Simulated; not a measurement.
**PBE/def2-SVP run of C2H7NOSi (SMILES N[Si]1(O)CC1)**

Aim: the vertical ionisation energy of C2H7NOSi at PBE/def2-SVP, from 2 runs. 

The calculation is run with an electronic-structure code.

72 further runs of the same task are left out: 72 set aside as unsound or not needed. Runs told in other sessions of the task aren't counted.

### Step 1. The structure to begin with

C2H7NOSi has 12 atoms, charge 0, and is taken as a singlet. SMILES: `N[Si]1(O)CC1`. Geometry: relaxed at PBE0-D4/def2-TZVP. This is one conformer, not always the lowest.

Bond lengths: N1–Si2 1.705 Å, Si2–O3 1.639 Å, Si2–C4 1.816 Å, Si2–C5 1.818 Å, C4–C5 1.595 Å, N1–H6 1.007 Å, N1–H7 1.006 Å, O3–H8 0.959 Å, C4–H9 1.086 Å, C4–H10 1.086 Å, C5–H11 1.087 Å, C5–H12 1.086 Å. Some angles: N1–Si2–O3 110.6°, N1–Si2–C4 126.8°, N1–Si2–C5 119.0°, O3–Si2–C4 115.3°, O3–Si2–C5 122.1°, C4–Si2–C5 52.1°, Si2–C4–C5 64.0°, Si2–C5–C4 63.9°, Si2–N1–H6 121.3°, Si2–N1–H7 119.6°.

### Step 2. The energy at PBE/def2-SVP

molecule.yaml

```yaml
crystal:
  periodic: [false, false, false]
  atoms:
    - {symbol: "N", position_ang: [-1.526600, -0.226600, 1.088800]}
    - {symbol: Si, position_ang: [0.054700, -0.215700, 0.451700]}
    - {symbol: O, position_ang: [1.088500, -0.992400, 1.459500]}
    - {symbol: C, position_ang: [0.802600, 1.075400, -0.583000]}
    - {symbol: C, position_ang: [0.278500, -0.220100, -1.352700]}
    - {symbol: H, position_ang: [-1.738500, 0.210300, 1.971300]}
    - {symbol: H, position_ang: [-2.314600, -0.202800, 0.463100]}
    - {symbol: H, position_ang: [0.770000, -1.825800, 1.812300]}
    - {symbol: H, position_ang: [0.262900, 1.988900, -0.815300]}
    - {symbol: H, position_ang: [1.878900, 1.218600, -0.612900]}
    - {symbol: H, position_ang: [-0.543500, -0.047500, -2.042300]}
    - {symbol: H, position_ang: [1.064100, -0.817500, -1.806500]}
basis:
  gaussian:
    orbitals: def2-SVP
hamiltonian:
  xc: {name: PBE}
accuracy: high
output:
  orbitals: {seedname: orbitals}
```

The run is started by

```console
$ dft run molecule.yaml --threads 1 --pin off --max-ram 2610MiB --events-out events.jsonl --progress --plain --runs-dir runs
```

Log:

```text
Warning: RAYON_NUM_THREADS=1 ignored (pool sized by the plan → 1); use --threads N
Functional definition: PBE
  name "PBE"
  parameter kappa = 0.804
  parameter beta = 0.06672455060314922
  exchange = pbe_x(kappa = kappa, mu = beta*pi^2/3)
  correlation = pbe_c(beta = beta)
2571 factors; integrals over basis functions are off by at most 5.9e-9 eV
mean field evaluation 1: about -13566.0372 eV, gradient 9.5e1 eV
mean field evaluation 2: about -13531.8815 eV, gradient 1.5e2 eV
mean field evaluation 4: about -13585.5487 eV, gradient 7.9e0 eV
mean field evaluation 8: about -13585.6614 eV, gradient 2.7e-1 eV
mean field evaluation 16: about -13585.6616 eV, gradient 2.3e-5 eV
mean field -13585.66156388 eV, -499.2638537805 hartree, gradient 9.0e-8 eV, S^2 0.000000; 0 other end points of the search recorded, 0 dependent functions left out
reference -13585.66156757 eV, -499.2638539161 hartree; 24, 24 occupied and 85, 85 virtual orbitals, 2571 factors
Total energy: -13585.66156757 eV, -499.2638539161 hartree
```

It took 12 s on 1 thread of Arm Neoverse V1, shared host; peak memory 0.33 GiB.

### Step 3. The doublet cation at the same level

job.yaml

```yaml
crystal:
  periodic: [false, false, false]
  atoms:
    - {symbol: N, position_ang: [-1.526600, -0.226600, 1.088800]}
    - {symbol: Si, position_ang: [0.054700, -0.215700, 0.451700]}
    - {symbol: O, position_ang: [1.088500, -0.992400, 1.459500]}
    - {symbol: C, position_ang: [0.802600, 1.075400, -0.583000]}
    - {symbol: C, position_ang: [0.278500, -0.220100, -1.352700]}
    - {symbol: H, position_ang: [-1.738500, 0.210300, 1.971300]}
    - {symbol: H, position_ang: [-2.314600, -0.202800, 0.463100]}
    - {symbol: H, position_ang: [0.770000, -1.825800, 1.812300]}
    - {symbol: H, position_ang: [0.262900, 1.988900, -0.815300]}
    - {symbol: H, position_ang: [1.878900, 1.218600, -0.612900]}
    - {symbol: H, position_ang: [-0.543500, -0.047500, -2.042300]}
    - {symbol: H, position_ang: [1.064100, -0.817500, -1.806500]}
basis:
  gaussian: {orbitals: def2-SVP}
total_charge: 1
magnetization: {spin_polarized: true, initial_magnetization: 1}
hamiltonian: {xc: pbe}
accuracy: high
output: {orbitals: {seedname: orbitals}}
```

The run is started by

```console
$ dft run job.yaml --threads 1 --pin off --max-ram 2610MiB --events-out events.jsonl --progress --plain --runs-dir runs
```

Log, shortened:

```text
Warning: RAYON_NUM_THREADS=1 ignored (pool sized by the plan → 1); use --threads N
[... 6 set-up lines as earlier in the session ...]
2570 factors; integrals over basis functions are off by at most 5.9e-9 eV
mean field evaluation 1: about -13552.6110 eV, gradient 7.8e1 eV
mean field evaluation 2: about -13498.7868 eV, gradient 1.3e2 eV
mean field evaluation 4: about -13575.8965 eV, gradient 1.7e1 eV
mean field evaluation 8: about -13577.5469 eV, gradient 5.0e-1 eV
mean field evaluation 16: about -13577.5405 eV, gradient 2.5e-4 eV
mean field evaluation 32: about -13577.0351 eV, gradient 2.6e0 eV
mean field -13577.54049135 eV, -498.9654098698 hartree, gradient 6.5e-8 eV, S^2 0.751966; 2 other end points of the search recorded, 0 dependent functions left out
reference -13577.54049501 eV, -498.9654100043 hartree; 24, 23 occupied and 85, 86 virtual orbitals, 2570 factors
Total energy: -13577.54049501 eV, -498.9654100043 hartree
```

Wall time 23 s (1 thread of Arm Neoverse V1, shared host); peak memory 0.41 GiB.

### Step 4. Summary of results

Level: PBE/def2-SVP.

| quantity | value |
| --- | --- |
| singlet C2H7NOSi: total energy | -499.26385 Eh |
| singlet C2H7NOSi: HOMO energy | -4.97 eV |
| singlet C2H7NOSi: LUMO energy | 0.26 eV |
| singlet C2H7NOSi: HOMO–LUMO gap | 5.23 eV |
| doublet cation: total energy | -498.96541 Eh |
| doublet cation: HOMO energy (highest over α and β) | -12.06 eV |
| doublet cation: LUMO energy (lowest over α and β) | -11.25 eV |
| doublet cation: ⟨S²⟩ | 0.752 |
| vertical ionisation energy (to the doublet cation) | 8.121 eV |

What this shows: The vertical ionisation energy comes to 8.12 eV (187 kcal/mol). −ε(HOMO) before ionisation, 4.97 eV, is 3.15 eV below this ionisation energy.
